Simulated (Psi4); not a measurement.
# A workflow on C3H2F4 (SMILES F/C=C/C(F)(F)F), part 2 of 2

Psi4 1.11.

## Step 4: The doublet cation: a structure relaxation at UPBE0/def2-SVPD (density fitting) (run 3)

Input file c3h2f4.inp:

```
memory 1.6 GB

molecule mol {
  1 2
  F      0.592433    -2.064660     1.422464
  C      0.555781    -1.163325     0.451112
  C     -0.247028    -0.108165     0.513461
  C     -0.290331     0.906079    -0.576377
  F     -1.521045     1.003892    -1.102152
  F      0.030219     2.126292    -0.119230
  F      0.550989     0.620832    -1.578448
  H      1.238009    -1.386991    -0.370371
  H     -0.907904     0.059834     1.364830
  units angstrom
  symmetry c1
}

set basis def2-SVPD
set reference uks
set geom_maxiter 50

opt("pbe0")
```

On the command line:

```bash
$ psi4 c3h2f4.inp c3h2f4.out -n 1
```

c3h2f4.out:

```text
[...]
  Running in c1 symmetry.
[...]
  Nuclear repulsion =  319.001306799298050
[...]
  Multiplicity = 2
[...]
  Nalpha       = 28
  Nbeta        = 27
[...]
    Number of basis functions: 168
[...]
   @DF-UKS iter   1:  -513.50993393239219    2.29721e-01   2.90381e-03 ADIIS/DIIS
[...]
   @DF-UKS iter   7:  -513.61208955744974   -1.40972e-11   6.80695e-09 DIIS
[...]
   @S^2 Observed:                7.528688623E-01
[...]
  @DF-UKS Final Energy:  -513.61208955744974
   => Energetics <=
    Nuclear Repulsion Energy =            319.9363488155886444
    One-Electron Energy =               -1332.9834514042017872
    Two-Electron Energy =                 543.3305437086762595
    DFT Exchange-Correlation Energy =     -43.8955306775128449
    Empirical Dispersion Energy =           0.0000000000000000
    VV10 Nonlocal Energy =                  0.0000000000000000
    Total Energy =                       -513.6120895574497354
[...]
 Multipole Moments:
 ------------------------------------------------------------------------------------
     Multipole            Electronic (a.u.)      Nuclear  (a.u.)        Total (a.u.)
 ------------------------------------------------------------------------------------
 L = 1.  Multiply by 2.5417464519 to convert [e a0] to [Debye]
 Dipole X            :         -0.1065438            0.5669706            0.4604269
 Dipole Y            :          0.7247761           -2.4203221           -1.6955460
 Dipole Z            :         -0.6594697            1.8688744            1.2094048
 Magnitude           :                                                    2.1329625
[...]
  -Total Gradient:
     Atom            X                  Y                   Z
    ------   -----------------  -----------------  -----------------
       1       -0.000014504339     0.000021777118    -0.000002304878
       2       -0.000040262041     0.000005487624     0.000057935038
       3        0.000049978001    -0.000000323307    -0.000078887851
       4        0.000102862813    -0.000056897581    -0.000096983861
       5       -0.000025971571    -0.000001268885    -0.000058194151
       6        0.000040167147     0.000046609692    -0.000016322349
       7       -0.000088223086     0.000039788149     0.000093811394
       8        0.000006534075     0.000019629899    -0.000032934090
       9       -0.000013472121     0.000016718422     0.000002331054
[...]
```

The script printed:

```text
Optimizer: Optimization complete!
```

It took 4.9 min on 1 thread of AMD EPYC 7R43 (Zen 3), shared host; peak memory 1.3 GiB.

The path in brief:

```csv
step,energy from the first frame kept (eV),largest force (eV/Å)
0,0.0000,6.4971
1,-0.3873,1.4152
2,-0.4117,0.1704
3,-0.4147,0.0292
4,-0.4148,0.0226
5,-0.4148,0.0078
```

After the run. Bond lengths: F1–C2 1.261 Å, C2–C3 1.413 Å, C3–C4 1.523 Å, C4–F5 1.318 Å, C4–F6 1.318 Å, C4–F7 1.323 Å, C2–H8 1.100 Å, C3–H9 1.098 Å. Some angles: F1–C2–C3 118.8°, C2–C3–C4 121.3°, C3–C4–F5 107.8°, C3–C4–F6 107.8°, C3–C4–F7 110.6°, F5–C4–F6 110.7°, F5–C4–F7 110.0°, F6–C4–F7 110.0°, F1–C2–H8 116.5°, C3–C2–H8 124.7°.

## Step 5: The doublet anion: the energy at UPBE0/def2-SVPD (density fitting) (run 4)

Input file job.dat:

```
memory 1600 MB

molecule system {
  -1 2
  F
  C 1 1.325622
  C 2 1.32731 1 121.52186
  C 3 1.4894 2 121.63872 1 -179.99882
  F 4 1.341888 3 111.285 2 120.60244
  F 4 1.341885 5 106.63592 3 -121.53373
  F 4 1.339153 6 107.36985 5 114.8299
  H 2 1.091007 1 113.2691 3 -179.99974
  H 3 1.090784 2 121.7057 8 -179.99931
  symmetry c1
}

set basis def2-SVPD
set reference uks

energy("pbe0")
print_variables()
```

On the command line:

```bash
$ psi4 job.dat job.out -n 1
```

job.out:

```text
[...]
  Running in c1 symmetry.
[...]
  Nuclear repulsion =  319.001328233650327
[...]
  Multiplicity = 2
[...]
  Nalpha       = 29
  Nbeta        = 28
[...]
    Number of basis functions: 168
[...]
   @DF-UKS iter   1:  -513.61931008637407    1.20347e-01   4.94775e-03 DIIS/ADIIS
[...]
   @DF-UKS iter  10:  -513.95818337886271   -1.63929e-07   8.86622e-07 DIIS
[...]
   @S^2 Observed:                7.538075244E-01
[...]
    Orbital Energies [Eh]
    ---------------------
    Alpha Occupied:
       1A    -24.637115     2A    -24.626606     3A    -24.626577
       4A    -24.587502     5A    -10.282935     6A    -10.058664
       7A     -9.996801     8A     -1.153361     9A     -1.063078
      10A     -1.056760    11A     -1.041777    12A     -0.604014
      13A     -0.524908    14A     -0.449418    15A     -0.434954
      16A     -0.434274    17A     -0.372936    18A     -0.333332
      19A     -0.313643    20A     -0.310178    21A     -0.290859
      22A     -0.284495    23A     -0.271364    24A     -0.258852
      25A     -0.251485    26A     -0.200946    27A     -0.175377
      28A     -0.082122    29A      0.125986
    Alpha Virtual:
[...]
  @DF-UKS Final Energy:  -513.95818337886271
   => Energetics <=
    Nuclear Repulsion Energy =            319.0013282336503266
    One-Electron Energy =               -1357.0931163532063692
    Two-Electron Energy =                 568.5510978004950857
    DFT Exchange-Correlation Energy =     -44.4174930598017994
    Empirical Dispersion Energy =           0.0000000000000000
    VV10 Nonlocal Energy =                  0.0000000000000000
    Total Energy =                       -513.9581833788627137
[...]
 Multipole Moments:
 ------------------------------------------------------------------------------------
     Multipole            Electronic (a.u.)      Nuclear  (a.u.)        Total (a.u.)
 ------------------------------------------------------------------------------------
 L = 1.  Multiply by 2.5417464519 to convert [e a0] to [Debye]
 Dipole X            :         -0.0000881            0.0000745           -0.0000136
 Dipole Y            :         -0.7568052            0.6536262           -0.1031790
 Dipole Z            :          3.9618456           -3.0294942            0.9323514
 Magnitude           :                                                    0.9380432
[...]
```

It took 42 s on 1 thread of AMD EPYC 7R43 (Zen 3), shared host; peak memory 1.2 GiB.

## Step 6: The doublet anion: a geometry optimisation at UPBE0/def2-SVPD (density fitting) (run 5)

Input file input.in:

```
memory 1600 MB

molecule {
  -1 2
  F
  C 1 r2
  C 2 r3 1 a3
  C 3 r4 2 a4 1 d4
  F 4 r5 3 a5 2 d5
  F 4 r6 5 a6 3 d6
  F 4 r7 6 a7 5 d7
  H 2 r8 1 a8 3 d8
  H 3 r9 2 a9 8 d9

  r2 = 1.325622
  r3 = 1.32731
  a3 = 121.52186
  r4 = 1.4894
  a4 = 121.63872
  d4 = -179.99882
  r5 = 1.341888
  a5 = 111.285
  d5 = 120.60244
  r6 = 1.341885
  a6 = 106.63592
  d6 = -121.53373
  r7 = 1.339153
  a7 = 107.36985
  d7 = 114.8299
  r8 = 1.091007
  a8 = 113.2691
  d8 = -179.99974
  r9 = 1.090784
  a9 = 121.7057
  d9 = -179.99931
  symmetry c1
}

set reference uks
set geom_maxiter 50

optimize('pbe0/def2-SVPD')
```

On the command line:

```bash
$ psi4 -i input.in -o input.out -n 1
```

input.out:

```text
[...]
  Running in c1 symmetry.
[...]
  Nuclear repulsion =  319.001328233650327
[...]
  Multiplicity = 2
[...]
  Nalpha       = 29
  Nbeta        = 28
[...]
    Number of basis functions: 168
[...]
   @DF-UKS iter   1:  -513.61931008637407    1.20347e-01   4.94775e-03 ADIIS/DIIS
[...]
   @DF-UKS iter   7:  -513.99154508392905   -3.06954e-12   8.04407e-09 DIIS
[...]
   @S^2 Observed:                7.553507788E-01
[...]
  @DF-UKS Final Energy:  -513.99154508392905
   => Energetics <=
    Nuclear Repulsion Energy =            312.0550190658667020
    One-Electron Energy =               -1343.6008150675174875
    Two-Electron Energy =                 561.8783621753083253
    DFT Exchange-Correlation Energy =     -44.3241112575865870
    Empirical Dispersion Energy =           0.0000000000000000
    VV10 Nonlocal Energy =                  0.0000000000000000
    Total Energy =                       -513.9915450839290543
[...]
 Multipole Moments:
 ------------------------------------------------------------------------------------
     Multipole            Electronic (a.u.)      Nuclear  (a.u.)        Total (a.u.)
 ------------------------------------------------------------------------------------
 L = 1.  Multiply by 2.5417464519 to convert [e a0] to [Debye]
 Dipole X            :         -2.7032001            2.2488710           -0.4543290
 Dipole Y            :         -1.8899665            1.5105376           -0.3794289
 Dipole Z            :          2.7722000           -1.9996783            0.7725217
 Magnitude           :                                                    0.9732271
[...]
  -Total Gradient:
     Atom            X                  Y                   Z
    ------   -----------------  -----------------  -----------------
       1        0.000028293259     0.000004665475     0.000051828096
       2        0.000002810427     0.000004570659    -0.000018510336
       3       -0.000011350814    -0.000055494125     0.000012696197
       4       -0.000040231115    -0.000098479708    -0.000070694991
       5        0.000043136337    -0.000006637694    -0.000016615591
       6       -0.000020481663    -0.000036681388    -0.000034531190
       7       -0.000028789693    -0.000038546459     0.000012198179
       8       -0.000002149955    -0.000014673348     0.000032751597
       9        0.000021968599    -0.000016721542    -0.000009333412
[...]
```

The script printed:

```text
Optimizer: Optimization complete!
```

It took 26 min on 1 thread of AMD EPYC 7R43 (Zen 3), shared host; peak memory 1.3 GiB.

The path in brief:

```csv
step,energy from the first frame kept (eV),largest force (eV/Å)
0,0.0000,5.2433
2,-0.6479,0.8826
4,-0.6689,0.2132
6,-0.6698,0.0260
8,-0.1471,4.5962
10,-0.8563,0.3231
12,-0.8814,0.3331
14,-0.8976,0.1838
16,-0.8990,0.0343
18,-0.8993,0.0322
20,-0.8997,0.0251
22,1.6733,9.6831
24,-0.7823,1.0725
26,-0.7859,1.5215
28,-0.8956,0.4062
30,-0.9006,0.2311
32,-0.9019,0.1581
34,-0.9048,0.1070
36,-0.9067,0.0602
38,-0.9071,0.0414
40,-0.9078,0.0088
42,-0.9078,0.0066
```

After the run. Bond lengths: F1–C2 1.427 Å, C2–C3 1.409 Å, C3–C4 1.432 Å, C4–F5 1.429 Å, C4–F6 1.371 Å, C4–F7 1.368 Å, C2–H8 1.095 Å, C3–H9 1.093 Å. Some angles: F1–C2–C3 117.6°, C2–C3–C4 123.5°, C3–C4–F5 117.8°, C3–C4–F6 113.8°, C3–C4–F7 115.0°, F5–C4–F6 101.0°, F5–C4–F7 101.0°, F6–C4–F7 106.4°, F1–C2–H8 108.5°, C3–C2–H8 119.5°.

## Step 7: Outcome

The summary covers parts 1 to 2.

```
                                                               quantity          value
                         run 1, PBE0/def2-SVPD: total energy at the end  -514.00591 Eh
                                   run 1, PBE0/def2-SVPD: dipole moment         1.21 D
                                     run 1, PBE0/def2-SVPD: HOMO energy       -8.69 eV
                                     run 1, PBE0/def2-SVPD: LUMO energy       -0.88 eV
                                   run 1, PBE0/def2-SVPD: HOMO–LUMO gap        7.82 eV
                                    doublet cation, run 2: total energy  -513.59684 Eh
              doublet cation, run 2: HOMO energy (highest over α and β)      -17.34 eV
               doublet cation, run 2: LUMO energy (lowest over α and β)      -13.54 eV
                                            doublet cation, run 2: ⟨S²⟩          0.753
                         doublet cation, run 3: total energy at the end  -513.61209 Eh
              doublet cation, run 3: HOMO energy (highest over α and β)      -16.62 eV
               doublet cation, run 3: LUMO energy (lowest over α and β)      -12.67 eV
                                            doublet cation, run 3: ⟨S²⟩          0.753
                                     doublet anion, run 4: total energy  -513.95818 Eh
               doublet anion, run 4: HOMO energy (highest over α and β)        3.43 eV
                doublet anion, run 4: LUMO energy (lowest over α and β)        4.89 eV
                                             doublet anion, run 4: ⟨S²⟩          0.754
                          doublet anion, run 5: total energy at the end  -513.99155 Eh
               doublet anion, run 5: HOMO energy (highest over α and β)        0.97 eV
                doublet anion, run 5: LUMO energy (lowest over α and β)        4.43 eV
                                             doublet anion, run 5: ⟨S²⟩          0.755
 adiabatic electron affinity (to the doublet anion, no zero-point term)      -0.391 eV
adiabatic ionisation energy (to the doublet cation, no zero-point term)      10.716 eV
```

**Reading.** The adiabatic electron affinity (to the doublet anion, no zero-point term) is −0.39 eV (−9.0 kcal/mol). A negative value puts this state of the anion above the relaxed parent: the electron is not bound at this level, and such a value depends on the basis. The adiabatic ionisation energy (to the doublet cation, no zero-point term) is 10.72 eV (247 kcal/mol). The optimisation (run 1, PBE0/def2-SVPD) took 3 steps and changed the energy by -0.005 eV. The optimisation (doublet cation, run 3) took 6 steps and changed the energy by -0.415 eV. The HOMO (doublet anion, run 4) lies at positive energy, 3.43 eV; only total energies tell whether the electron is bound.
